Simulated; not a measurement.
# TiMo: a trial structure relaxed, part 3 of 4

Where does TiMo go from the start given, hexagonal BN type (P6_3/mmc, No. 194)?

DFT PBE, scalar-relativistic, plane waves, PAW.

**4. Coarse relaxation**

Input file input.yaml:

```yaml
crystal:
  lattice:
    - [4.3369003153, 0.0, 0.0]
    - [-2.1684501577, 3.7558658468, 0.0]
    - [0.0, 0.0, 5.1789380279]
  atoms:
    - { symbol: Ti, position: [0.3333333333, 0.6666666667, 0.25] }
    - { symbol: Ti, position: [0.6666666667, 0.3333333333, 0.75] }
    - { symbol: Mo, position: [0.3333333333, 0.6666666667, 0.75] }
    - { symbol: Mo, position: [0.6666666667, 0.3333333333, 0.25] }
basis:
  ecutwfc: 420
kpoints:
  mp_grid: { grid: [6, 6, 4] }
hamiltonian:
  xc: pbe
scf:
  occupations: { method: gaussian, width: 0.1 }
  lower_state_search: "off"
output:
  forces: true
  stress: true
  eigenvalues: true
relax:
  adjacent_minimum: "off"
  f_tol: 0.04
  max_steps: 70
  cell: { stress_tol: 0.4 }
```

Command:

```
$ dft run input.yaml --threads 1 --pin off --max-ram 2560MiB --backend cpu --events-out ev --progress --plain --runs-dir out
```

Log:

```text
Warning: RAYON_NUM_THREADS=1 ignored (pool sized by the plan → 1); use --threads N
Engine: dft, x86_64-unknown-linux-gnu
Pseudopotentials: kind: paw
Pseudopotential: Ti, paw, valence charge 12, recommended cutoff 420 eV (normal), Ti.paw
Pseudopotential: Mo, paw, valence charge 14, recommended cutoff 420 eV (normal), Mo.paw
Functional definition: PBE
  parameter kappa = 0.804
  parameter beta = 0.06672455060314922
  exchange = pbe_x(kappa = kappa, mu = beta*pi^2/3)
  correlation = pbe_c(beta = beta)
Crystal: 4 atoms, lattice volume = 84.359 Å³
Basis set: ecut = 420 eV, 1643 PW (Γ), exchange–correlation on 60×60×72 points (8 copies of the dense FFT grid, shifted against one another)
Bands: 32, of which v1, the nominal top of the filled ones, is band 26 counted from 1 (25 counted from 0)
Symmetry: 24 space group operations
Space group: P63/mmc (ITA 194), of the structure as read, at distance tolerance 4.4e-5 Å
k-points: 21 of 144
Non-local potential: Ti, projectors of the file, l = 0: 3, l = 1: 2, l = 2: 3, l = 3: 1
Non-local potential: Mo, projectors of the file, l = 0: 3, l = 1: 2, l = 2: 2, l = 3: 1
PAW form: soft (Blöchl's): semilocal exchange-correlation on the pseudo side does not see the compensation charge
PAW one-centre angular grid: Ti, 590 points (default); XC on 64 Gauss nodes
PAW one-centre angular grid: Mo, 590 points (default); XC on 64 Gauss nodes
Initial density: superposition of atomic densities (neutral atoms: chi_scale 0, normalization atom), corrected by the library's trained network
Initial wavefunctions: pseudopotential atomic-orbital guess
Functional: x = pbe(κ = 0.804, μ = 0.2195149727645171), c = pbe(β = 0.06672455060314922)
SCF iter   1: F=—  HF=-14905.416813 eV  |F-HF|=—  |Δ(HF+E_count)|=         —  Δρ=7.37e-3  dr2=4.52e-2  ethr=1.77e-3  ⟨swp⟩=4.2  Hψ=2419  notcnv=0
preconditioner: auto → Kerker (q_TF=auto, 2.517 Å⁻¹)  [metal: Δε(μ)=0.015 eV  Ē_g=2.850 eV  σ=0.100 eV  W_gap=0.08  n_scr=22 (ndim 8)  ℏωp=18.1 eV  f_vac=0.003  D(μ)=8.68/eV (n_scr^D=108)]
SCF iter   2: F=—  HF=-14905.414877 eV  |F-HF|=—  |Δ(HF+E_count)|=   1.94e-3  Δρ=3.79e-3  dr2=1.02e-2  ethr=8.70e-5  ⟨swp⟩=1.3  Hψ=851  notcnv=0
SCF iter   3: F=—  HF=-14905.414470 eV  |F-HF|=—  |Δ(HF+E_count)|=   4.07e-4  Δρ=7.54e-4  dr2=4.54e-4  ethr=1.96e-5  ⟨swp⟩=2.0  Hψ=813  notcnv=0
SCF iter   4: F=—  HF=-14905.414475 eV  |F-HF|=—  |Δ(HF+E_count)|=   5.25e-6  Δρ=1.63e-4  dr2=4.12e-5  ethr=8.73e-7  ⟨swp⟩=2.2  Hψ=821  notcnv=0
SCF iter   5: F=—  HF=-14905.414509 eV  |F-HF|=—  |Δ(HF+E_count)|=   3.32e-5  Δρ=6.40e-5  dr2=6.35e-6  ethr=7.93e-8  ⟨swp⟩=2.0  Hψ=818  notcnv=0
SCF iter   6: F=—  HF=-14905.414509 eV  |F-HF|=—  |Δ(HF+E_count)|=   2.74e-8  Δρ=2.38e-5  dr2=6.20e-7  ethr=1.22e-8  ⟨swp⟩=2.0  Hψ=825  notcnv=0
SCF iter   7: F=-14905.414509 eV  HF=-14905.414509 eV  |F-HF|=1.81e-8  |Δ(HF+E_count)|=   2.74e-7  Δρ=6.44e-6  dr2=3.54e-8  ethr=1.92e-10  ⟨swp⟩=7.3  Hψ=2383  notcnv=0
SCF 1 converged in 7 iterations: F = -14905.414509 eV  dr2 = 3.54e-8
relax step   1: F+E_penalty+E_count = -14905.41450898 eV  Δ(F+E_penalty+E_count) = +0.000e0 eV  max|allowed force component| = 4.672e-16 eV/Å  Δτ_max = 0.0000 Å  P = +0.154 GPa  Ω = 84.359 Å³  (7 SCF iters, dr2 threshold 1.00e-7 eV, accepted)
Crystal: 4 atoms, lattice volume = 84.441 Å³
Basis set: ecut = 420 eV, 1667 PW (Γ), exchange–correlation on 60×60×72 points (8 copies of the dense FFT grid, shifted against one another)
Initial density: handed on by an earlier stage of this run
Initial wavefunctions: those handed on with the density
iter 1 solved again at ethr=2.59e-5 eV; its pass at ethr=3.10e-3 eV (dr2=1.35e-2 eV) is discarded
SCF iter   1: F=—  HF=-14905.454592 eV  |F-HF|=—  |Δ(HF+E_count)|=         —  Δρ=4.04e-3  dr2=1.44e-2  ethr=2.59e-5  ⟨swp⟩=1.8  Hψ=3550  notcnv=0
preconditioner: auto → Kerker (q_TF=auto, 2.517 Å⁻¹)  [metal: Δε(μ)=0.028 eV  Ē_g=2.839 eV  σ=0.100 eV  W_gap=0.15  n_scr=22 (ndim 8)  ℏωp=18.1 eV  f_vac=0.001  D(μ)=7.45/eV (n_scr^D=84)]
SCF iter   2: F=—  HF=-14905.451383 eV  |F-HF|=—  |Δ(HF+E_count)|=   3.21e-3  Δρ=2.00e-3  dr2=3.67e-3  ethr=2.59e-5  ⟨swp⟩=1.0  Hψ=673  notcnv=0
SCF iter   3: F=—  HF=-14905.450385 eV  |F-HF|=—  |Δ(HF+E_count)|=   9.98e-4  Δρ=3.60e-4  dr2=1.14e-4  ethr=7.06e-6  ⟨swp⟩=2.0  Hψ=950  notcnv=0
SCF iter   4: F=—  HF=-14905.450378 eV  |F-HF|=—  |Δ(HF+E_count)|=   6.14e-6  Δρ=8.13e-5  dr2=6.37e-6  ethr=2.19e-7  ⟨swp⟩=2.1  Hψ=813  notcnv=0
SCF iter   5: F=—  HF=-14905.450379 eV  |F-HF|=—  |Δ(HF+E_count)|=   2.51e-7  Δρ=3.12e-5  dr2=1.24e-6  ethr=1.22e-8  ⟨swp⟩=2.0  Hψ=851  notcnv=0
SCF iter   6: F=-14905.450379 eV  HF=-14905.450379 eV  |F-HF|=1.54e-8  |Δ(HF+E_count)|=   1.35e-9  Δρ=9.87e-6  dr2=1.22e-7  ethr=7.69e-10  ⟨swp⟩=5.7  Hψ=2613  notcnv=0
SCF 2 converged in 6 iterations: F = -14905.450379 eV  dr2 = 1.22e-7
relax step   2: F+E_penalty+E_count = -14905.45037875 eV  Δ(F+E_penalty+E_count) = -3.587e-2 eV  max|allowed force component| = 4.395e-16 eV/Å  Δτ_max = 0.0000 Å  P = +0.524 GPa  Ω = 84.441 Å³  energy of the carried Pulay correction = +2.713e-5 eV  (6 SCF iters, dr2 threshold 4.00e-7 eV, accepted)
Crystal: 4 atoms, lattice volume = 85.757 Å³
iter 1 solved again at ethr=2.67e-5 eV; its pass at ethr=3.10e-3 eV (dr2=1.39e-2 eV) is discarded
SCF iter   1: F=—  HF=-14905.458584 eV  |F-HF|=—  |Δ(HF+E_count)|=         —  Δρ=3.42e-3  dr2=1.43e-2  ethr=2.67e-5  ⟨swp⟩=1.3  Hψ=3499  notcnv=0
preconditioner: auto → Kerker (q_TF=auto, 2.510 Å⁻¹)  [metal: Δε(μ)=0.001 eV  Ē_g=2.813 eV  σ=0.100 eV  W_gap=0.01  n_scr=22 (ndim 8)  ℏωp=17.9 eV  f_vac=0.003  D(μ)=7.07/eV (n_scr^D=84)]
SCF iter   2: F=—  HF=-14905.456914 eV  |F-HF|=—  |Δ(HF+E_count)|=   1.67e-3  Δρ=1.37e-3  dr2=2.12e-3  ethr=2.67e-5  ⟨swp⟩=1.7  Hψ=701  notcnv=0
SCF iter   3: F=—  HF=-14905.456565 eV  |F-HF|=—  |Δ(HF+E_count)|=   3.49e-4  Δρ=3.55e-4  dr2=1.25e-4  ethr=4.08e-6  ⟨swp⟩=1.9  Hψ=727  notcnv=0
SCF iter   4: F=—  HF=-14905.456556 eV  |F-HF|=—  |Δ(HF+E_count)|=   8.08e-6  Δρ=9.42e-5  dr2=1.12e-5  ethr=2.40e-7  ⟨swp⟩=2.0  Hψ=837  notcnv=0
SCF iter   5: F=—  HF=-14905.456559 eV  |F-HF|=—  |Δ(HF+E_count)|=   2.50e-6  Δρ=3.50e-5  dr2=2.11e-6  ethr=2.15e-8  ⟨swp⟩=2.0  Hψ=840  notcnv=0
SCF iter   6: F=-14905.456559 eV  HF=-14905.456560 eV  |F-HF|=1.94e-8  |Δ(HF+E_count)|=   5.23e-7  Δρ=1.33e-5  dr2=1.85e-7  ethr=7.69e-10  ⟨swp⟩=5.8  Hψ=2626  notcnv=0
SCF 3 converged in 6 iterations: F = -14905.456559 eV  dr2 = 1.85e-7
relax step   3: F+E_penalty+E_count = -14905.45655950 eV  Δ(F+E_penalty+E_count) = -6.181e-3 eV  max|allowed force component| = 2.220e-16 eV/Å  Δτ_max = 0.0000 Å  P = -0.460 GPa  Ω = 85.757 Å³  energy of the carried Pulay correction = -1.466e-4 eV  (6 SCF iters, dr2 threshold 4.00e-7 eV, accepted)
Crystal: 4 atoms, lattice volume = 85.161 Å³
iter 1 solved again at ethr=4.29e-6 eV; its pass at ethr=3.10e-3 eV (dr2=2.23e-3 eV) is discarded
SCF iter   1: F=—  HF=-14905.457498 eV  |F-HF|=—  |Δ(HF+E_count)|=         —  Δρ=1.15e-3  dr2=1.99e-3  ethr=4.29e-6  ⟨swp⟩=2.2  Hψ=3192  notcnv=0
preconditioner: auto → Kerker (q_TF=auto, 2.513 Å⁻¹)  [metal: Δε(μ)=0.026 eV  Ē_g=2.817 eV  σ=0.100 eV  W_gap=0.15  n_scr=22 (ndim 8)  ℏωp=18.0 eV  f_vac=0.000  D(μ)=7.32/eV (n_scr^D=84)]
SCF iter   2: F=—  HF=-14905.457337 eV  |F-HF|=—  |Δ(HF+E_count)|=   1.61e-4  Δρ=3.84e-4  dr2=2.53e-4  ethr=3.83e-6  ⟨swp⟩=1.8  Hψ=712  notcnv=0
SCF iter   3: F=—  HF=-14905.457301 eV  |F-HF|=—  |Δ(HF+E_count)|=   3.63e-5  Δρ=9.59e-5  dr2=1.80e-5  ethr=4.86e-7  ⟨swp⟩=2.0  Hψ=784  notcnv=0
SCF iter   4: F=—  HF=-14905.457298 eV  |F-HF|=—  |Δ(HF+E_count)|=   2.78e-6  Δρ=3.91e-5  dr2=2.38e-6  ethr=3.47e-8  ⟨swp⟩=2.0  Hψ=879  notcnv=0
iter 5 did not close the SCF: its close was put off for the readings that it lacked (scf_convergence_deferred on its scf_iter line)
SCF iter   5: F=-14905.457298 eV  HF=-14905.457298 eV  |F-HF|=2.13e-8  |Δ(HF+E_count)|=   3.26e-8  Δρ=1.25e-5  dr2=2.15e-7  ethr=4.58e-9  ⟨swp⟩=2.0  Hψ=844  notcnv=0
SCF iter   6: F=-14905.457298 eV  HF=-14905.457298 eV  |F-HF|=7.54e-9  |Δ(HF+E_count)|=   4.12e-8  Δρ=3.19e-6  dr2=7.79e-9  ethr=4.13e-10  ⟨swp⟩=2.0  Hψ=2200  notcnv=0
SCF 4 converged in 6 iterations: F = -14905.457298 eV  dr2 = 7.79e-9
relax step   4: F+E_penalty+E_count = -14905.45729781 eV  Δ(F+E_penalty+E_count) = -7.383e-4 eV  max|allowed force component| = 2.544e-16 eV/Å  Δτ_max = 0.0000 Å  P = +0.130 GPa  Ω = 85.161 Å³  energy of the carried Pulay correction = -5.733e-5 eV  (6 SCF iters, dr2 threshold 4.00e-7 eV, accepted)
Initial wavefunctions: pseudopotential atomic-orbital guess (no wavefunctions were taken with the density)
iter 1 solved again at ethr=5.25e-8 eV; its pass at ethr=3.10e-3 eV (dr2=2.73e-5 eV) is discarded
SCF iter   1: F=—  HF=-14905.457116 eV  |F-HF|=—  |Δ(HF+E_count)|=         —  Δρ=1.57e-4  dr2=7.58e-7  ethr=5.25e-8  ⟨swp⟩=3.7  Hψ=4358  notcnv=0
preconditioner: auto → Kerker (q_TF=auto, 2.513 Å⁻¹)  [metal: Δε(μ)=0.028 eV  Ē_g=2.821 eV  σ=0.100 eV  W_gap=0.16  n_scr=22 (ndim 8)  ℏωp=18.0 eV  f_vac=0.001  D(μ)=7.28/eV (n_scr^D=84)]
SCF iter   2: F=—  HF=-14905.457258 eV  |F-HF|=—  |Δ(HF+E_count)|=   1.43e-4  Δρ=7.97e-5  dr2=1.83e-7  ethr=1.46e-9  ⟨swp⟩=1.7  Hψ=700  notcnv=0
iter 3 did not close the SCF: its close was put off for the readings that it lacked (scf_convergence_deferred on its scf_iter line)
SCF iter   3: F=-14905.457309 eV  HF=-14905.457309 eV  |F-HF|=1.45e-7  |Δ(HF+E_count)|=   5.06e-5  Δρ=4.81e-6  dr2=1.61e-9  ethr=3.52e-10  ⟨swp⟩=2.0  Hψ=1014  notcnv=0
iter 4 did not close the SCF: its close was put off for the readings that it lacked (scf_convergence_deferred on its scf_iter line)
SCF iter   4: F=-14905.457309 eV  HF=-14905.457309 eV  |F-HF|=1.05e-9  |Δ(HF+E_count)|=   1.44e-7  Δρ=6.47e-7  dr2=2.09e-10  ethr=3.09e-12  ⟨swp⟩=2.1  Hψ=966  notcnv=0
iter 5 did not close the SCF: its close was put off for the readings that it lacked (scf_convergence_deferred on its scf_iter line)
SCF iter   5: F=-14905.457309 eV  HF=-14905.457309 eV  |F-HF|=4.00e-11  |Δ(HF+E_count)|=   1.04e-9  Δρ=2.02e-7  dr2=4.81e-11  ethr=1.00e-12  ⟨swp⟩=2.0  Hψ=786  notcnv=0
SCF iter   6: F=-14905.457309 eV  HF=-14905.457309 eV  |F-HF|=5.46e-12  |Δ(HF+E_count)|=  4.55e-11  Δρ=7.77e-8  dr2=8.64e-12  ethr=1.00e-12  ⟨swp⟩=2.1  Hψ=1607  notcnv=0
SCF 5 converged in 6 iterations: F = -14905.457309 eV  dr2 = 8.64e-12
relax step   5: F+E_penalty+E_count = -14905.45730877 eV  Δ(F+E_penalty+E_count) = -1.096e-5 eV  max|allowed force component| = 2.128e-16 eV/Å  Δτ_max = 0.0000 Å  P = +0.131 GPa  Ω = 85.161 Å³  stress off target by 2.72e-1 GPa  SCF on the basis re-selected at this cell (its energy is not comparable with the rows above)  (6 SCF iters)
basis re-selected at this cell: Δ(F+E_penalty+E_count) = -1.096e-5 eV, ΔP = +0.001 GPa vs the last step (what re-selecting the basis moved, of the pressure what is left beyond the Pulay correction that the steps carried, after the strain that the cell walked since its last selection, with what the two solves' SCF thresholds leave and, on support functions, any second-order correction that the steps lacked; it is no measure of the basis error at this ecutwfc). This SCF's stress stands 2.72e-1 GPa from its target on what of the cell is left free (relax.cell.stress_tol is 4.00e-1 GPa) and its largest allowed force component is 2.13e-16 eV/Å (relax.f_tol is 4.00e-2 eV/Å): within both
SCF converged after 6 iterations
Free energy (F): -14905.457309 eV
Harris-Foulkes:  -14905.457309 eV  (|F-HF|=5.46e-12)
Internal energy: -14905.420926 eV  (E = F + TS)
E sigma→0 (E₀):  -14905.439117 eV
Entropy (-TS):   -0.036383 eV (-9.096 meV/atom)
Fermi energy:    11.651337 eV
--- Per-component energies (eV) ---
  E_band       = -684.035687
  E_kinetic    = 1432.379130
  E_local      = -4636.649380  (includes V_loc(G=0)·N_el)
  E_nonlocal   = 312.033363
  E_hartree    = 1770.692008
  E_xc         = -558.203102
  E_vxc        = -696.916643  (∫ρ·V_xc dr)
  E_paw        = -8502.055819  (= ΣΔE_a)
  E_vpaw       = -636.266426  (= ΣTr[D̂ρ^β])
  E_aug_tail   = 0.000340  (compensation charges beyond the density's cutoff)
  E_ewald      = -4723.617467
  E_smearing   = -0.036383  (= −TS)
  E_closure    = 0.000000  (closes the sum)
  Σ components = -14905.457309   (vs F -14905.457309, Δ=0.00e0)
--- Forces (eV/Å), atoms counted from 1 ---
  atom   1  Ti     0.00000000    -0.00000000     0.00000000
  atom   2  Ti     0.00000000     0.00000000     0.00000000
  atom   3  Mo     0.00000000    -0.00000000     0.00000000
  atom   4  Mo    -0.00000000     0.00000000     0.00000000
  max |Σ_I F_I| component: 9.25e-17 eV/Å
--- Stress (GPa, compression-positive) ---
        0.060413       0.000000      -0.000000
        0.000000       0.060413       0.000000
       -0.000000       0.000000       0.272190
  P = ⅓ Tr σ = 0.1310 GPa (1.310 kbar)
--- Band table (eV; the first three rows and the last of 21) ---
  k-point 0: bands = ["-48.2405", "-48.2140", "-44.5253", "-44.5128", "-22.8308", "-22.5887", "-22.5447", "-22.5447", "-22.4225", "-22.4225", "-20.7430", "-20.7430", "-20.6728", "-20.6728", "-20.6448", "-20.5271", "6.9288", "9.4079", "9.4079", "9.4959", "10.1424", "11.2589", "11.2589", "11.2608", "11.5949", "11.5949", "12.3073", "12.3073", "13.1967", "13.1967", "13.2113", "13.3512"]
  k-point 1: bands = ["-48.2356", "-48.2168", "-44.5259", "-44.5170", "-22.6881", "-22.5256", "-22.5256", "-22.4984", "-22.4392", "-22.4392", "-20.7780", "-20.7348", "-20.7348", "-20.6851", "-20.6851", "-20.6757", "7.4218", "9.7766", "9.7766", "9.8794", "9.9795", "11.3252", "11.3252", "11.4045", "11.4268", "11.4268", "12.5738", "12.5738", "12.9783", "13.1404", "13.1404", "13.2081"]
  k-point 2: bands = ["-48.2251", "-48.2251", "-44.5239", "-44.5239", "-22.4812", "-22.4812", "-22.4812", "-22.4812", "-22.4583", "-22.4583", "-20.8861", "-20.8861", "-20.7120", "-20.7120", "-20.7120", "-20.7120", "8.5996", "8.5996", "10.6465", "10.6465", "10.6465", "10.6465", "11.2635", "11.2635", "11.9939", "11.9939", "11.9939", "11.9939", "13.0268", "13.0268", "13.0268", "13.0268"]
  k-point 20: bands = ["-48.2201", "-48.2201", "-44.5325", "-44.5325", "-22.5447", "-22.5447", "-22.4566", "-22.4566", "-22.3537", "-22.3537", "-20.9018", "-20.9018", "-20.8323", "-20.8323", "-20.6379", "-20.6379", "9.6255", "9.6255", "10.2219", "10.2219", "10.2946", "10.2946", "10.7209", "10.7209", "11.5894", "11.5894", "12.0565", "12.0565", "13.3640", "13.3640", "13.7113", "13.7113"]
--- Relaxed structure (4 steps of the walk, 4 accepted, 1 SCFs on fresh bases) ---
  F+E_penalty+E_count = -14905.45730877 eV   max|allowed force component| = 2.128e-16 eV/Å   (the final SCF, on the basis selected at the relaxed cell)
  cell:  # Å, volume = 85.1613 Å³
    - [4.410898198304491, 2.9360092314075106e-11, 7.617921766774285e-34]
    - [-2.205449099177672, 3.8199498932240195, 1.4196207957971742e-33]
    - [9.096991367601656e-34, 2.4637684953921152e-33, 5.054260521078381]
  atoms:
    - { symbol: Ti, position: [0.33333333333333337, 0.6666666666666666, 0.24999999999999994] }
    - { symbol: Ti, position: [0.6666666666666666, 0.3333333333333333, 0.7499999999999999] }
    - { symbol: Mo, position: [0.33333333333333337, 0.6666666666666666, 0.7499999999999999] }
    - { symbol: Mo, position: [0.6666666666666666, 0.3333333333333333, 0.24999999999999994] }
```

It took 17 s on 1 thread of Intel Xeon Platinum 8375C at 2.90GHz (Ice Lake), shared host; peak memory 0.41 GiB.

Step by step:

| step | energy from step 1 (eV/cell) | largest force component (eV/Å) | pressure (GPa) | volume (Å³) |
| --- | --- | --- | --- | --- |
| 1 | 0.0000 | 0.0000 | 0.15 | 84.36 |
| 2 | -0.0359 | 0.0000 | 0.52 | 84.44 |
| 3 | -0.0421 | 0.0000 | -0.46 | 85.76 |
| 4 | -0.0428 | 0.0000 | 0.13 | 85.16 |
| 5 | -0.0428 | 0.0000 | 0.13 | 85.16 |

Step 1 is the start. Step 5 repeats the geometry before it on a plane-wave basis chosen anew for that cell, so its energy need not be comparable with the rows above.

|  | before | after | change |
| --- | --- | --- | --- |
| a (Å) | 4.337 | 4.411 | +1.7 % |
| b (Å) | 4.337 | 4.411 | +1.7 % |
| c (Å) | 5.179 | 5.054 | -2.4 % |
| volume (Å³/atom) | 21.09 | 21.29 | +1.0 % |
| shortest distance (Å) | 2.504 | 2.527 | +0.9 % |
| space group (0.01 Å) | P6_3/mmc | P6_3/mmc | same |

Forces and stress were held to the start's 24 operations: a distortion of lower symmetry was not tested.

[end of part 3 of 4]
